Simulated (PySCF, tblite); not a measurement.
# C4H5BrF3 radical: geometry, infrared bands and EPR parameters

Aim: predict the infrared bands and EPR parameters of C4H5BrF3 radical (`FC(F)(F)CC[CH]Br`).

The runs use tblite 0.8.0 and PySCF 2.14.0, with density-fitted response routines of our own; the level of theory stands in each step. All values are computed, except where a source is named. Atoms count from 0, in the outputs and in this text.

### 1 The molecule as given

13 atoms, charge 0, multiplicity 2; geometry from: force field or distance geometry start.

Bonds of the start (Å): F0–C1 1.38, C1–F2 1.38, C1–F3 1.39, C1–C4 1.49, C4–C5 1.48, C5–C6 1.47, C6–Br7 1.89, C4–H8 1.11, C4–H9 1.11, C5–H10 1.11, C5–H11 1.12, C6–H12 1.09.

### 2 Relaxing the molecule with GFN2-xTB

The job: settings as JSON, then the geometry in Å.

```
{"job": {"kind": "relax", "xc": "GFN2-xTB", "basis": "xTB"}, "charge": 0, "multiplicity": 2}
F     -1.357400    -1.096800     1.539800
C     -1.441300    -0.108900     0.573500
F     -2.732500    -0.175100     0.096600
F     -1.293500     1.174400     1.080200
C     -0.548400    -0.333500    -0.599600
C      0.902500    -0.415400    -0.297500
C      1.523200     0.757100     0.339100
Br     2.253400     2.086300    -0.780700
H     -0.747800     0.512400    -1.296300
H     -0.887300    -1.267600    -1.095100
H      1.146700    -1.328400     0.292000
H      1.440100    -0.559800    -1.273000
H      1.737900     0.755800     1.403100
```

Command:

```console
$ OMP_NUM_THREADS=1 python probes_run.py task.json out
```

One launch serves the whole session: the jobs run in the order shown.

Log:

```text
step      E/eV     max force
  0    -797.97059    2.574
  1    -798.16886    1.147
  2    -798.23481    0.669
  3    -798.27101    0.437
  4    -798.28538    0.244
  5    -798.29318    0.245
  6    -798.30048    0.228
  7    -798.30617    0.246
  8    -798.31060    0.188
  9    -798.31476    0.208
 10    -798.31916    0.228
 11    -798.32337    0.161
 12    -798.32705    0.147
 13    -798.33074    0.146
 14    -798.33507    0.219
 15    -798.33939    0.206
 16    -798.34285    0.185
 17    -798.34544    0.155
 18    -798.34769    0.147
 19    -798.34982    0.169
 20    -798.35160    0.128
 21    -798.35321    0.133
 22    -798.35519    0.146
 23    -798.35763    0.178
 24    -798.35958    0.142
 25    -798.36061    0.089
 26    -798.36127    0.074
 27    -798.36203    0.099
 28    -798.36292    0.125
 29    -798.36355    0.082
 30    -798.36383    0.040
 31    -798.36401    0.042
 32    -798.36424    0.058
 33    -798.36452    0.069
 34    -798.36473    0.041
 35    -798.36487    0.032
 36    -798.36498    0.030
 37    -798.36511    0.045
 38    -798.36521    0.033
 39    -798.36526    0.014
 40    -798.36528    0.012
 41    -798.36531    0.018
 42    -798.36534    0.023
 43    -798.36537    0.017
 44    -798.36539    0.013
 45    -798.36542    0.013
 46    -798.36546    0.025
 47    -798.36553    0.038
 48    -798.36564    0.043
 49    -798.36579    0.034
 50    -798.36595    0.042
 51    -798.36616    0.042
 52    -798.36640    0.058
 53    -798.36664    0.050
 54    -798.36682    0.029
 55    -798.36693    0.027
 56    -798.36700    0.023
 57    -798.36704    0.017
 58    -798.36707    0.009
```

Along the way: (not every step is listed)

```tsv
step	energy from step 0 (eV)	largest force (eV/Å)
0	0.0000	2.5741
1	-0.1983	1.1468
2	-0.2642	0.6688
3	-0.3004	0.4372
4	-0.3148	0.2436
5	-0.3226	0.2454
6	-0.3299	0.2277
7	-0.3356	0.2455
8	-0.3400	0.1879
12	-0.3565	0.1465
16	-0.3723	0.1854
20	-0.3810	0.1277
24	-0.3890	0.1424
28	-0.3923	0.1248
32	-0.3936	0.0579
36	-0.3944	0.0302
40	-0.3947	0.0122
44	-0.3948	0.0131
48	-0.3950	0.0426
52	-0.3958	0.0581
53	-0.3960	0.0505
54	-0.3962	0.0293
55	-0.3963	0.0269
56	-0.3964	0.0228
57	-0.3964	0.0170
58	-0.3965	0.0093
```

Distances of close pairs at the start and the end, largest changes first:

```tsv
bond	before (Å)	after (Å)	change (Å)
C4–C5	1.484	1.547	+0.062
C1–F3	1.388	1.340	-0.048
F0–C1	1.384	1.343	-0.042
C1–F2	1.378	1.342	-0.036
C6–Br7	1.885	1.855	-0.030
C5–H11	1.123	1.094	-0.029
C1–C4	1.491	1.515	+0.024
C4–H8	1.114	1.092	-0.022
```

The next job starts from the end point, and lists it.

### 3 Vibrational analysis with GFN2-xTB

The job: settings as JSON, then the geometry in Å.

```
{"job": {"kind": "ir", "xc": "GFN2-xTB", "basis": "xTB"}, "charge": 0, "multiplicity": 2}
F     -1.285895    -1.091791     1.429800
C     -1.404112    -0.096269     0.536746
F     -2.702692    -0.039552     0.201161
F     -1.132377     1.037829     1.196839
C     -0.524682    -0.304570    -0.679204
C      0.958377    -0.507311    -0.289648
C      1.585640     0.692023     0.305322
Br     1.933657     2.164813    -0.768270
H     -0.634543     0.568459    -1.325566
H     -0.900346    -1.184946    -1.202997
H      1.027805    -1.333516     0.421128
H      1.487677    -0.787302    -1.205235
H      1.587103     0.882621     1.362197
```

Log:

```text
mode    cm-1     km/mol
  1      29.4      1.37
  2      34.3      1.87
  3     122.1      2.31
  4     168.6      4.68
  5     243.1      2.42
  6     327.6      0.85
  7     351.6      1.32
  8     371.4     20.53
  9     451.9     19.89
 10     475.4      7.79
 11     506.0     30.20
 12     580.7     11.80
 13     643.2     13.85
 14     786.4      0.94
 15     877.3      4.50
 16     952.0     43.34
 17     987.3     78.43
 18    1053.3    208.84
 19    1056.9    151.22
 20    1110.3     40.09
 21    1163.2     68.57
 22    1181.8    163.58
 23    1210.9     60.27
 24    1234.9     30.35
 25    1297.3     10.16
 26    1318.8     40.79
 27    1434.3     11.40
 28    1449.2     10.55
 29    2953.0     13.18
 30    2986.4      1.05
 31    2999.9     13.47
 32    3000.6      5.39
 33    3125.0      3.30
```

The strongest bands and the atoms that carry them (share of the mass-weighted mode):

```tsv
cm⁻¹	km/mol	atoms
952	43.3	C5 22 %, H11 17 %, H8 15 %, C4 12 %
987	78.4	C4 20 %, H9 18 %, C5 17 %, C1 14 %
1053	208.8	C1 35 %, C5 14 %, H9 11 %, C4 10 %
1057	151.2	C1 43 %, H10 10 %
1163	68.6	C1 31 %, H11 20 %
1182	163.6	C1 53 %, H8 27 %
1211	60.3	H9 26 %, C1 19 %, H11 15 %, H12 14 %
1319	40.8	H11 26 %, C4 25 %, H9 21 %, H8 12 %
```

### 4 g tensor and hyperfine couplings: B3LYP/def2-TZVP-core+pcH-1

Settings changed since step 3:

```diff
@@ -1,2 +1,2 @@
-{"job": {"kind": "ir", "xc": "GFN2-xTB", "basis": "xTB"}, "charge": 0, "multiplicity": 2}
+{"job": {"kind": "epr", "basis": "pcH-1"}, "charge": 0, "multiplicity": 2}
 F     -1.285895    -1.091791     1.429800
```

Level: UKS B3LYP, def2-TZVP-core on Br, pcH-1 on C F H, non-relativistic, mean-field spin-orbit, GIAO.

Log:

```text
UKS, coarse grid
  cycle   1  E = -3028.98090284  |g| = 1.69e+00
  cycle   2  E = -3028.82295644  |g| = 1.16e+00
  cycle   3  E = -3029.06130534  |g| = 5.65e-01
  cycle   4  E = -3029.15200012  |g| = 8.49e-02
  cycle   5  E = -3029.15346402  |g| = 1.93e-02
  cycle   6  E = -3029.15360942  |g| = 7.36e-03
  cycle   7  E = -3029.15363139  |g| = 2.04e-03
  cycle   8  E = -3029.15363376  |g| = 1.00e-03
  cycle   9  E = -3029.15363387  |g| = 3.23e-04
UKS, final grid
  cycle   1  E = -3029.15358114  |g| = 2.67e-04
  cycle   2  E = -3029.15358113  |g| = 3.12e-04
  cycle   3  E = -3029.15358117  |g| = 6.65e-05
  cycle   4  E = -3029.15358117  |g| = 3.34e-05
  cycle   5  E = -3029.15358117  |g| = 7.69e-06
E = -3029.15358117 Eh   <S^2> = 0.7545 (exact 0.7500)
g shifts (ppm)      1          2          3
  rmc          -176       -176       -176
  gc             -9         35         34
  oz_so       -3554      19285      26296
  total       -3739      19143      26154
hyperfine (MHz)  atom isotope    a_iso     a_fc   dipolar eigenvalues
    0   19F      -0.82      -0.81     -1.48     -1.36      2.84
    1   13C      -2.83      -2.83     -0.59     -0.46      1.05
    2   19F      18.69      18.67     -4.33     -4.12      8.45
    3   19F      36.75      36.86    -10.70     -9.95     20.65
    4   13C      59.36      59.36     -6.13     -5.73     11.86
    5   13C     -26.40     -26.51     -1.83     -0.76      2.59
    6   13C     140.58     137.70    -81.00    -79.61    160.60
    7  79Br       6.89      14.17   -141.26    -75.02    216.28
    8    1H      -4.42      -4.44     -4.66     -1.32      5.98
    9    1H       5.00       4.99     -3.65     -1.60      5.26
   10    1H      12.82      12.79     -5.40     -4.29      9.69
   11    1H      57.08      57.00     -4.86     -4.68      9.54
   12    1H     -54.95     -55.52    -37.05     -2.32     39.37
```

It took 3 min on 1 thread of Arm Neoverse V2, shared host; peak memory 1.3 GiB.

Principal g values 1.99858, 2.02146, 2.02847; g(iso) = 2.01617, against 2.00232 for a free electron.

Hyperfine couplings; where a row names several nuclei, a(iso) is their mean (it holds for fast rotation or exchange) and the dipolar term the largest among them:

```tsv
nuclei	isotope	a(iso) (MHz)	a(iso) (G, at g = 2.0023)	largest dipolar term (MHz)
C6	13C	140.6	50.2	160.6
C4	13C	59.4	21.2	11.9
H12	1H	-54.9	-19.6	39.4
H10, H11	1H	35.0	12.5	9.7
C5	13C	-26.4	-9.4	2.6
F0, F2, F3	19F	18.2	6.5	20.7
Br7	79Br	6.9	2.5	216.3
C1	13C	-2.8	-1.0	1.1
H8, H9	1H	0.3	0.1	6.0
```

Mulliken spin populations:

F0 0.00; C1 0.00; F2 0.00; F3 0.00; C4 0.05; C5 -0.07; C6 0.95; Br7 0.07; H8 0.00; H9 0.00; H10 0.00; H11 0.03; H12 -0.04

In first order the couplings over 0.8 MHz of 1H, 19F, 79Br give 96 distinct lines over 71.4 G, if the averaged nuclei exchange fast; the same motion can average rows kept apart here too.

The fields below are evaluated on a grid from the run's orbitals.

ELF in a plane through or near 5 of the atoms.

Ten even steps from '0' (0.00) to '9' (1.00):
```
0000000000000000000000000000
0000000000000000000000000000
0000000000000000000000000000
0000000000000001111000000000
0000000000000034664100000000
0000110002410278787100000000
0001221126750178574001100000
0001222356761035764235420000
0001224654272002432567640000
0001224662583236821567640000
0000112356876766974246520000
0000000013636962641012210000
0000000028986766874000000000
0000000089994258999300000000
0000000299993038999600000000
0000000069960004997100000000
0000000002200000220000000000
0000000000000000000000000000
0000000000000000000000000000
0000000000000000000000000000
```
The map spans 10.4 Å across and 8.6 Å up, centred on the molecule. Atoms in the plane (x, y in Å): C1 (1.4, 0.5), F3 (0.9, 1.7), C6 (-1.7, 0.5), H9 (1.0, -1.6), H11 (-1.3, -1.6).

log10 of the density (e/Å³) in the same plane.

Ten even steps from '0' (-4.0) to '9' (1.0):
```
0000000000000000000000000000
0000000000000000000000000000
0000000111000122322100000000
0001122222222344544310000000
0012233334333456765421000000
0123444555555578987543220000
1223455667665679987655432000
1234556678775567887766553000
1234556789876567899887653100
1234556788877677898888654100
1223455677887788887776653100
1123344567788888876555442000
0012334457787788876444320000
0001223457877677876432100000
0000113456765566765421000000
0000002244544444544310000000
0000001123332223332100000000
0000000011111111111000000000
0000000000000000000000000000
0000000000000000000000000000
```
The map spans 10.4 Å across and 8.6 Å up, centred on the molecule. Atoms in the plane (x, y in Å): C1 (1.4, 0.5), F3 (0.9, 1.7), C6 (-1.7, 0.5), H9 (1.0, -1.6), H11 (-1.3, -1.6).

On the surface of density 0.002 e/bohr³ the electrostatic potential runs from -0.60 V near F2 to 1.20 V near H9.

The spin density lies nearest to C6 64 %; Br7 15 %; H12 8 %.

### 5 What came out

```
                                                                  quantity                  value
                                 strongest single infrared mode (GFN2-xTB)  1053 cm⁻¹, 209 km/mol
                                              zero-point energy (GFN2-xTB)          52.2 kcal/mol
                                                            g(iso) (B3LYP)                2.01617
                                                                      ⟨S²⟩     0.755 (exact 0.75)
                                        largest a(iso) (averaged by class)   13C on C6, 140.6 MHz
potential on the surface of density 0.002 e/bohr³, 1st and 99th percentile     -0.60 V and 1.20 V
```

Relaxing lowered the energy by 0.396 eV in 58 steps; the close pair that moved most is C4–C5, from 1.484 to 1.547 Å. No mode is imaginary among the 33: a minimum at this level. GFN2-xTB is a fitted tight-binding method: band positions and strengths are rough. Its intensities can rank the bands wrongly. Most of the unpaired spin sits on C6 (0.95 e). The isotropic g lies 13.9 ppt above the free-electron value. The hyperfine terms hold no scalar relativity, which the heavier nuclei need. These values are for one conformer; the search (at its own cheap level) found 2 more, at 0.18, 0.94 kcal/mol, and measured spectra average over such forms.
